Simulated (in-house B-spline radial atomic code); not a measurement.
# No⁺: a fraction of an electron moved 6p → 7p

Aim: the energy of No⁺ as a fraction of an electron is moved 6p → 7p, to see how far it bends away from a straight line.

Program: in-house B-spline radial atomic code version 1. Level of theory: scalar-relativistic (spin-free one-electron X2C) HSE06, spin-polarised, spherical fractional occupations, Fermi nucleus, basis-set limit. These are calculated values, not measurements, unless marked.

### Step 1. The atom as given

```
element       : nobelium (Z = 102)
charge        : +1
electrons     : 101
configuration : [Rn] 5f14 7s1
Hamiltonian   : scalar-relativistic (X2C)
nucleus       : Fermi, rms radius 5.899 fm
```

The outer shells:

[Rn] 5f14 7s1
```
[Rn] core
5f [↑↓][↑↓][↑↓][↑↓][↑↓][↑↓][↑↓]
7s [↑ ]
```

Where spins are not typed, each open shell is filled with up spins first.

### Step 2. The start, at fraction 0

Settings, as recorded:

```ini
Z = 102
electrons = 101.0
configuration = [Rn] 5f14 7s1
hamiltonian = x2c
method = hse06
spin_polarised = True
nucleus = fermi
rms_radius = 5.8989240695087215
mass_number = 259
atomic_mass = 259.100998364
speed_of_light = 137.035999084
```

From the run's result record (rounded, not every field):

```text
{
  "status": "converged",
  "scf [iteration, energy, orbital gradient]": [
    [1, -36595.2810442, 2.23],
    [2, -36545.346486, 0.724],
    [3, -36587.0903987, 0.615],
    [4, -36598.6863281, 0.124],
    [5, -36598.8311039, 0.112],
    [6, -36599.0181296, 0.0494],
    [7, -36599.1255406, 0.00704],
    [8, -36599.1269678, 0.00128],
    [9, -36599.1270251, 7.92e-05],
    [10, -36599.1270253, 6.54e-06],
    [11, -36599.1270253, 4.6e-07]
  ],
  "energy [hartree]": {"total": -36599.1270253, "kinetic": 47873.0959828, "nuclear": -97376.4483075, "coulomb": 13497.1253815, "exact_exchange": -144.080225763, "xc": -448.819856399},
  "orbitals [hartree, bohr; first row names the columns]": [
    ["name", "occ", "eps", "<r>", "<r^2>", "<1/r>", "r_max"],
    ["1s up", 1.0, -5491.2514, 0.010606, 0.00016653, 179.64, 0.0055025],
    ["1s down", 1.0, -5491.2506, 0.010606, 0.00016653, 179.64, 0.0055025],
    ["2s up", 1.0, -1071.0956, 0.047535, 0.002757, 43.824, 0.040576],
    ["2s down", 1.0, -1071.0952, 0.047535, 0.002757, 43.824, 0.040576],
    ["2p up", 3.0, -862.98117, 0.04588, 0.0026052, 28.612, 0.035059],
    ["2p down", 3.0, -862.98102, 0.04588, 0.0026052, 28.612, 0.035059],
    ["3s up", 1.0, -280.03637, 0.12523, 0.018131, 15.103, 0.11672],
    ["3s down", 1.0, -280.03614, 0.12523, 0.018131, 15.103, 0.11672],
    ["3p up", 3.0, -223.21761, 0.13128, 0.02014, 11.159, 0.12125],
    ["3p down", 3.0, -223.21763, 0.13128, 0.02014, 11.159, 0.12125],
    ["3d up", 5.0, -177.3077, 0.12151, 0.017259, 9.8561, 0.10024],
    ["3d down", 5.0, -177.30774, 0.12151, 0.017259, 9.8561, 0.10024],
    ["4s up", 1.0, -75.982561, 0.27, 0.082486, 6.294, 0.25911],
    ["4s down", 1.0, -75.982086, 0.27001, 0.082487, 6.2939, 0.25911],
    ["4p up", 3.0, -57.332728, 0.2937, 0.098136, 4.9585, 0.28023],
    ["4p down", 3.0, -57.332484, 0.2937, 0.098136, 4.9585, 0.28023],
    ["4d up", 5.0, -39.985961, 0.30542, 0.10731, 4.3608, 0.28438],
    ["4d down", 5.0, -39.985748, 0.30542, 0.10731, 4.3608, 0.28438],
    ["5s up", 1.0, -17.870598, 0.54766, 0.33554, 2.7959, 0.52564],
    ["5s down", 1.0, -17.870106, 0.54768, 0.33556, 2.7958, 0.52566],
    ["5p up", 3.0, -11.807092, 0.61902, 0.43037, 2.2543, 0.58649],
    ["5p down", 3.0, -11.807151, 0.619, 0.43034, 2.2543, 0.58649],
    ["4f up", 7.0, -23.30969, 0.29464, 0.10062, 3.9946, 0.24241],
    ["4f down", 7.0, -23.30963, 0.29464, 0.10062, 3.9947, 0.24241],
    ["5d up", 5.0, -5.8253935, 0.71832, 0.58643, 1.8633, 0.65604],
    ["5d down", 5.0, -5.8254078, 0.71829, 0.58638, 1.8634, 0.65602],
    ["6s up", 1.0, -2.6827835, 1.2153, 1.6548, 1.1323, 1.1031],
    ["6s down", 1.0, -2.6795084, 1.2152, 1.6542, 1.132, 1.1035],
    ["6p up", 3.0, -1.2717401, 1.5562, 2.7436, 0.836, 1.3462],
    ["6p down", 3.0, -1.2656323, 1.5467, 2.7056, 0.84041, 1.3444],
    ["5f up", 7.0, -0.53133333, 1.0522, 1.3769, 1.2811, 0.78578],
    ["5f down", 7.0, -0.53005355, 1.0473, 1.3583, 1.2842, 0.78553],
    ["7s up", 1.0, -0.37921802, 3.4412, 13.304, 0.36383, 2.9878]
  ],
  "sum_r [bohr^k]": {"-1": 1019.556, "1": 53.99616, "2": 64.81124}
}
```

It took 2.1 s on 1 thread, shared host.

### Step 3. 0.125 electron moved 6p → 7p

The settings differ from step 2 so:

```diff
@@ -2,3 +2,3 @@
 electrons = 101.0
-configuration = [Rn] 5f14 7s1
+configuration = [Xe] 4f14 5d10 5f14 6s2 6p5.875 7s1 7p0.125
 hamiltonian = x2c
```

Main fields:

```text
{
  "status": "converged",
  "scf [iteration, energy, orbital gradient]": [
    [1, -36595.1834011, 2.23],
    [2, -36588.9169402, 0.374],
    [3, -36595.8679466, 0.301],
    [4, -36598.7054118, 0.096],
    [5, -36598.1551813, 0.151],
    [6, -36598.9679362, 0.0236],
    [7, -36598.9909169, 0.0064],
    [8, -36598.9924338, 0.000102],
    [9, -36598.992434, 1.5e-05],
    [10, -36598.992434, 8.68e-06],
    [11, -36598.992434, 5.5e-07]
  ],
  "energy [hartree]": {"total": -36598.992434, "kinetic": 47872.9151151, "nuclear": -97373.1360033, "coulomb": 13494.0812195, "exact_exchange": -144.063851915, "xc": -448.788913473},
  "orbitals [hartree, bohr; first row names the columns]": [
    ["name", "occ", "eps", "<r>"],
    ["1s up", 1.0, -5491.2839, 0.010606],
    ["1s down", 1.0, -5491.2829, 0.010606],
    ["2s up", 1.0, -1071.1267, 0.047534],
    ["2s down", 1.0, -1071.1262, 0.047535],
    ["2p up", 3.0, -863.01244, 0.04588],
    ["2p down", 3.0, -863.01199, 0.04588],
    ["3s up", 1.0, -280.0664, 0.12523],
    ["3s down", 1.0, -280.06599, 0.12523],
    ["3p up", 3.0, -223.24766, 0.13128],
    ["3p down", 3.0, -223.24745, 0.13128],
    ["3d up", 5.0, -177.33774, 0.12151],
    ["3d down", 5.0, -177.33764, 0.12151],
    ["4s up", 1.0, -76.012755, 0.27],
    ["4s down", 1.0, -76.011897, 0.27001],
    ["4p up", 3.0, -57.362955, 0.2937],
    ["4p down", 3.0, -57.362304, 0.2937],
    ["4d up", 5.0, -40.016167, 0.30543],
    ["4d down", 5.0, -40.015651, 0.30542],
    ["5s up", 1.0, -17.901181, 0.54767],
    ["5s down", 1.0, -17.899851, 0.5477],
    ["5p up", 3.0, -11.837903, 0.61904],
    ["5p down", 3.0, -11.837252, 0.61902],
    ["4f up", 7.0, -23.339792, 0.29464],
    ["4f down", 7.0, -23.339507, 0.29464],
    ["5d up", 5.0, -5.8567188, 0.7184],
    ["5d down", 5.0, -5.8560182, 0.71827],
    ["5f up", 7.0, -0.56280594, 1.0494],
    ["5f down", 7.0, -0.5595145, 1.0441],
    ["6s up", 1.0, -2.7155612, 1.2146],
    ["6s down", 1.0, -2.7055803, 1.2142],
    ["6p up", 3.0, -1.3016901, 1.5519],
    ["6p down", 2.875, -1.2865341, 1.5438],
    ["7s up", 1.0, -0.39378963, 3.4087],
    ["7p up", 0.125, -0.20421642, 4.8599]
  ],
  "sum_r [bohr^k]": {"-1": 1019.524, "1": 54.3129, "2": 67.29141},
  "energy_minus_base [hartree]": 0.134591291
}
```

It took 2 s on 1 thread, shared host.

energy_minus_base is the energy less that of the reference run.

### Step 4. 0.25 electron moved 6p → 7p

The settings differ from step 3 so:

```diff
@@ -2,3 +2,3 @@
 electrons = 101.0
-configuration = [Xe] 4f14 5d10 5f14 6s2 6p5.875 7s1 7p0.125
+configuration = [Xe] 4f14 5d10 5f14 6s2 6p5.75 7s1 7p0.25
 hamiltonian = x2c
```

Main fields:

```text
{
  "status": "converged",
  "scf [iteration, energy, orbital gradient]": [
    [1, -36595.0823039, 2.23],
    [2, -36592.4417537, 0.326],
    [3, -36597.013066, 0.23],
    [4, -36598.6426378, 0.0773],
    [5, -36598.2096296, 0.131],
    [6, -36598.8424351, 0.0184],
    [7, -36598.8556864, 0.00449],
    [8, -36598.8564347, 0.000121],
    [9, -36598.8564353, 1.72e-05],
    [10, -36598.8564353, 3.35e-06],
    [11, -36598.8564353, 3.22e-07]
  ],
  "energy [hartree]": {"total": -36598.8564353, "kinetic": 47872.7336417, "nuclear": -97369.8555814, "coulomb": 13491.0724429, "exact_exchange": -144.048214294, "xc": -448.758724252},
  "orbitals [hartree, bohr; first row names the columns]": [
    ["name", "occ", "eps", "<r>"],
    ["1s up", 1.0, -5491.3162, 0.010606],
    ["1s down", 1.0, -5491.3148, 0.010606],
    ["2s up", 1.0, -1071.1576, 0.047534],
    ["2s down", 1.0, -1071.1568, 0.047534],
    ["2p up", 3.0, -863.0434, 0.04588],
    ["2p down", 3.0, -863.04266, 0.04588],
    ["3s up", 1.0, -280.09615, 0.12523],
    ["3s down", 1.0, -280.09554, 0.12523],
    ["3p up", 3.0, -223.27741, 0.13128],
    ["3p down", 3.0, -223.27697, 0.13128],
    ["3d up", 5.0, -177.36748, 0.12151],
    ["3d down", 5.0, -177.36724, 0.12151],
    ["4s up", 1.0, -76.042652, 0.27001],
    ["4s down", 1.0, -76.041407, 0.27001],
    ["4p up", 3.0, -57.392884, 0.2937],
    ["4p down", 3.0, -57.391821, 0.2937],
    ["4d up", 5.0, -40.046076, 0.30543],
    ["4d down", 5.0, -40.045251, 0.30542],
    ["5s up", 1.0, -17.931462, 0.54768],
    ["5s down", 1.0, -17.929282, 0.54771],
    ["5p up", 3.0, -11.868405, 0.61907],
    ["5p down", 3.0, -11.867033, 0.61905],
    ["4f up", 7.0, -23.369596, 0.29464],
    ["4f down", 7.0, -23.369083, 0.29464],
    ["5d up", 5.0, -5.8877226, 0.71847],
    ["5d down", 5.0, -5.8862928, 0.71824],
    ["5f up", 7.0, -0.59392088, 1.0468],
    ["5f down", 7.0, -0.58859267, 1.0409],
    ["6s up", 1.0, -2.7479454, 1.2138],
    ["6s down", 1.0, -2.7311929, 1.2132],
    ["6p up", 3.0, -1.3312186, 1.5478],
    ["6p down", 2.75, -1.3069256, 1.5409],
    ["7s up", 1.0, -0.40793814, 3.377],
    ["7p up", 0.25, -0.21338881, 4.7779]
  ],
  "sum_r [bohr^k]": {"-1": 1019.492, "1": 54.61259, "2": 69.56622},
  "energy_minus_base [hartree]": 0.270590035
}
```

It took 2 s on 1 thread, shared host.

### Step 5. 0.375 electron moved 6p → 7p

The settings differ from step 4 so:

```diff
@@ -2,3 +2,3 @@
 electrons = 101.0
-configuration = [Xe] 4f14 5d10 5f14 6s2 6p5.75 7s1 7p0.25
+configuration = [Xe] 4f14 5d10 5f14 6s2 6p5.625 7s1 7p0.375
 hamiltonian = x2c
```

Main fields:

```text
{
  "status": "converged",
  "scf [iteration, energy, orbital gradient]": [
    [1, -36594.9777143, 2.23],
    [2, -36593.6885671, 0.317],
    [3, -36597.396564, 0.195],
    [4, -36598.5560096, 0.0657],
    [5, -36598.2254279, 0.114],
    [6, -36598.7069457, 0.0173],
    [7, -36598.718564, 0.00364],
    [8, -36598.7190555, 0.000128],
    [9, -36598.7190561, 1.43e-05],
    [10, -36598.7190562, 1.94e-06],
    [11, -36598.7190562, 1.87e-07]
  ],
  "energy [hartree]": {"total": -36598.7190561, "kinetic": 47872.5512593, "nuclear": -97366.6050955, "coulomb": 13488.097385, "exact_exchange": -144.033334574, "xc": -448.729270427},
  "orbitals [hartree, bohr; first row names the columns]": [
    ["name", "occ", "eps", "<r>"],
    ["1s up", 1.0, -5491.3482, 0.010606],
    ["1s down", 1.0, -5491.3464, 0.010606],
    ["2s up", 1.0, -1071.1882, 0.047534],
    ["2s down", 1.0, -1071.1872, 0.047534],
    ["2p up", 3.0, -863.07408, 0.04588],
    ["2p down", 3.0, -863.07304, 0.04588],
    ["3s up", 1.0, -280.12561, 0.12523],
    ["3s down", 1.0, -280.12481, 0.12523],
    ["3p up", 3.0, -223.30689, 0.13128],
    ["3p down", 3.0, -223.30621, 0.13128],
    ["3d up", 5.0, -177.39695, 0.12151],
    ["3d down", 5.0, -177.39656, 0.12151],
    ["4s up", 1.0, -76.072268, 0.27001],
    ["4s down", 1.0, -76.070631, 0.27001],
    ["4p up", 3.0, -57.422532, 0.2937],
    ["4p down", 3.0, -57.421051, 0.2937],
    ["4d up", 5.0, -40.075701, 0.30543],
    ["4d down", 5.0, -40.074564, 0.30542],
    ["5s up", 1.0, -17.961456, 0.54768],
    ["5s down", 1.0, -17.958414, 0.54773],
    ["5p up", 3.0, -11.898613, 0.61909],
    ["5p down", 3.0, -11.896507, 0.61908],
    ["4f up", 7.0, -23.399118, 0.29465],
    ["4f down", 7.0, -23.398373, 0.29464],
    ["5d up", 5.0, -5.9184187, 0.71854],
    ["5d down", 5.0, -5.9162462, 0.71822],
    ["5f up", 7.0, -0.6246935, 1.0442],
    ["5f down", 7.0, -0.61730404, 1.0379],
    ["6s up", 1.0, -2.7799514, 1.2131],
    ["6s down", 1.0, -2.7563631, 1.2121],
    ["6p up", 3.0, -1.3603441, 1.5436],
    ["6p down", 2.625, -1.3268268, 1.538],
    ["7s up", 1.0, -0.42169094, 3.3467],
    ["7p up", 0.375, -0.22224739, 4.6979]
  ],
  "sum_r [bohr^k]": {"-1": 1019.46, "1": 54.8964, "2": 71.65221},
  "energy_minus_base [hartree]": 0.407969164
}
```

It took 2 s on 1 thread, shared host.

### Step 6. 0.5 electron moved 6p → 7p

The settings differ from step 5 so:

```diff
@@ -2,3 +2,3 @@
 electrons = 101.0
-configuration = [Xe] 4f14 5d10 5f14 6s2 6p5.625 7s1 7p0.375
+configuration = [Xe] 4f14 5d10 5f14 6s2 6p5.5 7s1 7p0.5
 hamiltonian = x2c
```

Main fields:

```text
{
  "status": "converged",
  "scf [iteration, energy, orbital gradient]": [
    [1, -36594.8696133, 2.23],
    [2, -36594.3683382, 0.311],
    [3, -36597.5651271, 0.171],
    [4, -36598.4537598, 0.057],
    [5, -36598.200262, 0.0997],
    [6, -36598.5687187, 0.0171],
    [7, -36598.5799337, 0.00318],
    [8, -36598.5803066, 0.000113],
    [9, -36598.580307, 1.16e-05],
    [10, -36598.5803071, 1.41e-06],
    [11, -36598.5803071, 1.01e-07]
  ],
  "energy [hartree]": {"total": -36598.5803071, "kinetic": 47872.3680493, "nuclear": -97363.3823383, "coulomb": 13485.1537425, "exact_exchange": -144.019240243, "xc": -448.7005203},
  "orbitals [hartree, bohr; first row names the columns]": [
    ["name", "occ", "eps", "<r>"],
    ["1s up", 1.0, -5491.3799, 0.010606],
    ["1s down", 1.0, -5491.3777, 0.010606],
    ["2s up", 1.0, -1071.2185, 0.047534],
    ["2s down", 1.0, -1071.2174, 0.047534],
    ["2p up", 3.0, -863.1045, 0.04588],
    ["2p down", 3.0, -863.10315, 0.04588],
    ["3s up", 1.0, -280.15482, 0.12523],
    ["3s down", 1.0, -280.15382, 0.12523],
    ["3p up", 3.0, -223.33611, 0.13128],
    ["3p down", 3.0, -223.33518, 0.13128],
    ["3d up", 5.0, -177.42615, 0.12151],
    ["3d down", 5.0, -177.42563, 0.12151],
    ["4s up", 1.0, -76.101625, 0.27001],
    ["4s down", 1.0, -76.09959, 0.27001],
    ["4p up", 3.0, -57.451919, 0.29371],
    ["4p down", 3.0, -57.450015, 0.2937],
    ["4d up", 5.0, -40.105065, 0.30543],
    ["4d down", 5.0, -40.103611, 0.30542],
    ["5s up", 1.0, -17.991183, 0.54769],
    ["5s down", 1.0, -17.987266, 0.54775],
    ["5p up", 3.0, -11.928548, 0.61912],
    ["5p down", 3.0, -11.925696, 0.61911],
    ["4f up", 7.0, -23.428378, 0.29465],
    ["4f down", 7.0, -23.427398, 0.29464],
    ["5d up", 5.0, -5.9488296, 0.71861],
    ["5d down", 5.0, -5.9459004, 0.71819],
    ["5f up", 7.0, -0.6551481, 1.0417],
    ["5f down", 7.0, -0.64567332, 1.035],
    ["6s up", 1.0, -2.8116049, 1.2123],
    ["6s down", 1.0, -2.7811167, 1.211],
    ["6p up", 3.0, -1.3890924, 1.5396],
    ["6p down", 2.5, -1.346267, 1.5352],
    ["7s up", 1.0, -0.43510875, 3.3175],
    ["7p up", 0.5, -0.23084168, 4.6231]
  ],
  "sum_r [bohr^k]": {"-1": 1019.429, "1": 55.16619, "2": 73.57615},
  "energy_minus_base [hartree]": 0.546718253
}
```

Run time: 2 s. Hardware: 1 thread, shared host.

### Step 7. 0.625 electron moved 6p → 7p

The settings differ from step 6 so:

```diff
@@ -2,3 +2,3 @@
 electrons = 101.0
-configuration = [Xe] 4f14 5d10 5f14 6s2 6p5.5 7s1 7p0.5
+configuration = [Xe] 4f14 5d10 5f14 6s2 6p5.375 7s1 7p0.625
 hamiltonian = x2c
```

Main fields:

```text
{
  "status": "converged",
  "scf [iteration, energy, orbital gradient]": [
    [1, -36594.7579785, 2.23],
    [2, -36594.8003267, 0.305],
    [3, -36597.6339308, 0.153],
    [4, -36598.3408147, 0.0499],
    [5, -36598.1454993, 0.0876],
    [6, -36598.4287796, 0.0171],
    [7, -36598.4399065, 0.00287],
    [8, -36598.4402097, 9.7e-05],
    [9, -36598.44021, 9.41e-06],
    [10, -36598.44021, 1.09e-06],
    [11, -36598.44021, 5.73e-08]
  ],
  "energy [hartree]": {"total": -36598.44021, "kinetic": 47872.1839806, "nuclear": -97360.1855569, "coulomb": 13482.2397819, "exact_exchange": -144.005957557, "xc": -448.672458086},
  "orbitals [hartree, bohr; first row names the columns]": [
    ["name", "occ", "eps", "<r>"],
    ["1s up", 1.0, -5491.4113, 0.010606],
    ["1s down", 1.0, -5491.4088, 0.010606],
    ["2s up", 1.0, -1071.2486, 0.047534],
    ["2s down", 1.0, -1071.2473, 0.047534],
    ["2p up", 3.0, -863.13467, 0.04588],
    ["2p down", 3.0, -863.13302, 0.04588],
    ["3s up", 1.0, -280.18378, 0.12523],
    ["3s down", 1.0, -280.18259, 0.12523],
    ["3p up", 3.0, -223.36508, 0.13128],
    ["3p down", 3.0, -223.36392, 0.13128],
    ["3d up", 5.0, -177.45512, 0.12151],
    ["3d down", 5.0, -177.45444, 0.12151],
    ["4s up", 1.0, -76.130737, 0.27001],
    ["4s down", 1.0, -76.128298, 0.27001],
    ["4p up", 3.0, -57.48106, 0.29371],
    ["4p down", 3.0, -57.478727, 0.29371],
    ["4d up", 5.0, -40.134183, 0.30543],
    ["4d down", 5.0, -40.132408, 0.30542],
    ["5s up", 1.0, -18.020659, 0.54769],
    ["5s down", 1.0, -18.015856, 0.54776],
    ["5p up", 3.0, -11.958226, 0.61914],
    ["5p down", 3.0, -11.954617, 0.61913],
    ["4f up", 7.0, -23.457392, 0.29465],
    ["4f down", 7.0, -23.456173, 0.29464],
    ["5d up", 5.0, -5.9789723, 0.71867],
    ["5d down", 5.0, -5.9752719, 0.71815],
    ["5f up", 7.0, -0.68530332, 1.0393],
    ["5f down", 7.0, -0.6737194, 1.0321],
    ["6s up", 1.0, -2.8429265, 1.2115],
    ["6s down", 1.0, -2.8054743, 1.2099],
    ["6p up", 3.0, -1.417483, 1.5356],
    ["6p down", 2.375, -1.3652701, 1.5324],
    ["7s up", 1.0, -0.44825775, 3.2892],
    ["7p up", 0.625, -0.23921898, 4.5531]
  ],
  "sum_r [bohr^k]": {"-1": 1019.397, "1": 55.42339, "2": 75.35834},
  "energy_minus_base [hartree]": 0.686815268
}
```

Wall time 2 s (1 thread, shared host).

[end of part 1 of 2]
